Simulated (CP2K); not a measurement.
# BHBr2 (SMILES BrBBr): AM1

Aim: the energy difference between two shapes of BHBr2 at AM1, from 2 runs. 

Program for the calculation: CP2K 2026.2.

5 further runs of the same task are left out: 1 that didn't finish, 4 set aside as unsound or not needed.

**1. The structure to begin with**

The species is BHBr2 (4 atoms), meant as a singlet with charge 0. As SMILES, `BrBBr`. Geometry: relaxed at GFN2-xTB.

Bond lengths: Br1–B2 1.860 Å, B2–Br3 1.861 Å, B2–H4 1.172 Å. Angles: Br1–B2–Br3 120.3°, Br1–B2–H4 119.8°, Br3–B2–H4 119.9°.

**2. Energy and forces at AM1**

molecule.inp

```
&GLOBAL
   PROJECT_NAME molecule
   RUN_TYPE ENERGY_FORCE
   PRINT_LEVEL MEDIUM
&END
&FORCE_EVAL
   METHOD Quickstep
   &DFT
      &QS
         METHOD AM1
         EPS_DEFAULT 1.0E-10
         &SE
            &COULOMB
               CUTOFF [angstrom] 50
               RC_RANGE [angstrom] 0
            &END
            &EXCHANGE
               CUTOFF [angstrom] 50
               RC_RANGE [angstrom] 0
            &END
         &END
      &END
      ! no periodic images
      &POISSON
         PERIODIC NONE
         POISSON_SOLVER ANALYTIC
      &END
      &SCF
         SCF_GUESS ATOMIC
         EPS_SCF 1.0E-06
         MAX_SCF 30
         &OT
            MINIMIZER DIIS
            PRECONDITIONER FULL_SINGLE_INVERSE
         &END
         &OUTER_SCF
            EPS_SCF 1.0E-06
            MAX_SCF 8
         &END
      &END
      &PRINT
         &MOMENTS
            PERIODIC F
            REFERENCE COM
            MAX_MOMENT 1
         &END
         &MO_CUBES
            NLUMO 1
            NHOMO -1
            WRITE_CUBE F
         &END
         &HIRSHFELD OFF
         &END
      &END
   &END
   &SUBSYS
      ! box in angstrom
      &CELL
         ABC 10 9.1 11.1
         PERIODIC NONE
      &END
      &COORD
         Br     0.724820     0.225330     1.612210
         B     -0.161410     0.051210    -0.014290
         Br     0.709660    -0.684430    -1.484530
         H     -1.273070     0.407890    -0.113380
      &END
      &TOPOLOGY
         &CENTER_COORDINATES
         &END
      &END
   &END
   &PRINT
      &FORCES ON
      &END
   &END
&END
```

Command:

```bash
$ OMP_NUM_THREADS=1 cp2k.psmp -i molecule.inp -o molecule.out
```

The program printed:

```text
CP2K| version string:                                       CP2K version 2026.2
[...]
 GLOBAL| Method name                                                        CP2K
[...]
 GLOBAL| Run type                                                   ENERGY_FORCE
[...]
                             - Atoms:                                          4
[...]
                             - Spherical basis functions:                     13
[...]
 Number of electrons:                                                         18
[...]
     1 OT DIIS     0.80E-01    0.0     0.31028969       -27.5808270120 -2.76E+01
[...]
    27 OT DIIS     0.80E-01    0.0     0.00000090       -29.0812904076 -8.82E-11
  *** SCF run converged in    27 steps ***
  Core-core repulsion energy [eV]:                            591.73066800398624
  Core Hamiltonian energy [eV]:                             -1294.66765213907411
  Two-electron integral energy [eV]:                         -176.81034437974176
  Electronic energy [eV]:                                   -1383.07282432894499
  Total energy [eV]:                                         -791.34215632495875
  Atomic reference energy [eV]:                               790.20508697010962
  Heat of formation [kcal/mol]:                               -26.22144432320469
[...]
 SE_DIPOLE| Moment [Debye]          0.90264696      -0.28794427       0.08016306
 SE_DIPOLE| Derivative [a.u.]       0.00000000       0.00000000       0.00000000
 *** WARNING in qs_scf_post_se.F:140 :: Printing of MO cube files not ***
 *** implemented for Semi-Empirical method.                           ***
 ENERGY| Total FORCE_EVAL ( QS ) energy [hartree]            -29.081290407608851
 FORCES| Atomic forces [hartree/bohr]
 FORCES|   Atom     x               y               z               |f|
 FORCES|      1 -2.06992346E-03  6.19969341E-04 -2.32639769E-04   2.17326169E-03
 FORCES|      2  1.86175523E-02 -5.88467319E-03  1.61252858E-03   1.95919086E-02
 FORCES|      3 -2.10145583E-03  6.73805434E-04 -8.74698294E-05   2.20856998E-03
 FORCES|      4 -1.44461730E-02  4.59089841E-03 -1.29241898E-03   1.52131065E-02
 FORCES| Sum    -1.11022302E-16  5.55111512E-17  3.53883589E-16
 FORCES| Total atomic force                                       3.75021378E-16
[...]
```

Wall time 1.4 s (1 thread of Intel Xeon 6975P-C (Granite Rapids), shared host); peak memory 0.18 GiB.

**3. The distorted shape, same level**

calc.inp

```
&FORCE_EVAL
 METHOD QUICKSTEP
 &DFT
  CHARGE 0
  MULTIPLICITY 1
  &QS
   METHOD AM1
   EPS_DEFAULT 1.0E-10
   &SE
    &COULOMB
     CUTOFF [angstrom] 50
     RC_RANGE [angstrom] 0
    &END COULOMB
    &EXCHANGE
     CUTOFF [angstrom] 50
     RC_RANGE [angstrom] 0
    &END EXCHANGE
   &END SE
  &END QS
  # no periodic images
  &POISSON
   PERIODIC NONE
   POISSON_SOLVER ANALYTIC
  &END POISSON
  # SCF settings
  &SCF
   SCF_GUESS ATOMIC
   EPS_SCF 1.0E-06
   MAX_SCF 30
   &OT ON
    MINIMIZER DIIS
    PRECONDITIONER FULL_SINGLE_INVERSE
   &END OT
   &OUTER_SCF
    EPS_SCF 1.0E-06
    MAX_SCF 8
   &END OUTER_SCF
  &END SCF
  &PRINT
   &MOMENTS
    PERIODIC F
    REFERENCE COM
    MAX_MOMENT 1
   &END MOMENTS
   &MO_CUBES
    NLUMO 1
    NHOMO -1
    WRITE_CUBE F
   &END MO_CUBES
   &HIRSHFELD OFF
   &END HIRSHFELD
  &END PRINT
 &END DFT
 # atoms, cell and kinds
 &SUBSYS
  # box in angstrom
  &CELL
   ABC [angstrom] 9.9 9.1 11.1
   PERIODIC NONE
  &END CELL
  &COORD
   Br     0.674141     0.280751     1.601184
   B     -0.168808     0.043640     0.003614
   Br     0.700842    -0.624713    -1.531446
   H     -1.218671     0.430924    -0.081840
  &END COORD
  &TOPOLOGY
   &CENTER_COORDINATES
   &END CENTER_COORDINATES
  &END TOPOLOGY
 &END SUBSYS
 &PRINT
  &FORCES ON
  &END FORCES
 &END PRINT
&END FORCE_EVAL

&GLOBAL
 PROJECT calc
 RUN_TYPE ENERGY_FORCE
 PRINT_LEVEL MEDIUM
&END GLOBAL
```

Command:

```bash
$ OMP_NUM_THREADS=1 cp2k.psmp -i calc.inp > calc.out 2>&1
```

The program printed:

```text
CP2K| version string:                                       CP2K version 2026.2
[...]
 GLOBAL| Method name                                                        CP2K
[...]
 GLOBAL| Run type                                                   ENERGY_FORCE
[...]
                             - Atoms:                                          4
[...]
                             - Spherical basis functions:                     13
[...]
 Number of electrons:                                                         18
[...]
     1 OT DIIS     0.80E-01    0.0     0.31375782       -27.5339167271 -2.75E+01
[...]
     3 OT DIIS     0.80E-01    0.0     0.00000037       -29.0766983434 -1.03E-10
  *** SCF run converged in     3 steps ***
  Core-core repulsion energy [eV]:                            593.20982141980858
  Core Hamiltonian energy [eV]:                             -1294.24896508193729
  Two-electron integral energy [eV]:                         -180.35611248403794
  Electronic energy [eV]:                                   -1384.42702132395607
  Total energy [eV]:                                         -791.21719990414761
  Atomic reference energy [eV]:                               790.20508697010962
  Heat of formation [kcal/mol]:                               -23.33988057587973
[...]
 SE_DIPOLE| Moment [Debye]          0.80226130      -0.21444245      -0.19677414
 SE_DIPOLE| Derivative [a.u.]       0.00000000       0.00000000       0.00000000
 *** WARNING in qs_scf_post_se.F:140 :: Printing of MO cube files not ***
 *** implemented for Semi-Empirical method.                           ***
 ENERGY| Total FORCE_EVAL ( QS ) energy [hartree]            -29.076698343425186
 FORCES| Atomic forces [hartree/bohr]
 FORCES|   Atom     x               y               z               |f|
 FORCES|      1  8.65700264E-03 -9.76381500E-04  1.43021017E-02   1.67465558E-02
 FORCES|      2  5.05233651E-02 -1.60601904E-02 -1.96680634E-02   5.65453168E-02
 FORCES|      3 -7.23513022E-03  2.85479538E-03  1.19579428E-02   1.42649697E-02
 FORCES|      4 -5.19452375E-02  1.41817765E-02 -6.59198118E-03   5.42483613E-02
 FORCES| Sum     0.00000000E+00  2.77555756E-17 -6.93889390E-17
 FORCES| Total atomic force                                       7.47341745E-17
[...]
```

It took 1.4 s on 1 thread of Intel Xeon 6975P-C (Granite Rapids), shared host; peak memory 0.18 GiB.

**4. Summary of results**

At AM1:

| quantity | value |
| --- | --- |
| first shape: total energy | -29.08129 Eh |
| first shape: dipole moment | 0.95 D |
| first shape: heat of formation at this unrelaxed shape | -26.2 kcal/mol |
| first shape: largest force on an atom | 1.007 eV/Å |
| distorted shape: total energy | -29.07670 Eh |
| distorted shape: dipole moment | 0.85 D |
| distorted shape: heat of formation at this unrelaxed shape | -23.3 kcal/mol |
| distorted shape: largest force on an atom | 2.908 eV/Å |
| energy change with the atoms displaced | 0.125 eV |

What this shows: With the atoms displaced the energy rises by 0.12 eV (2.9 kcal/mol). The first shape isn't relaxed at this level, so the change isn't measured from a minimum. The largest force (first shape) is 1.01 eV/Å: the shape isn't a stationary point for this species at this level.
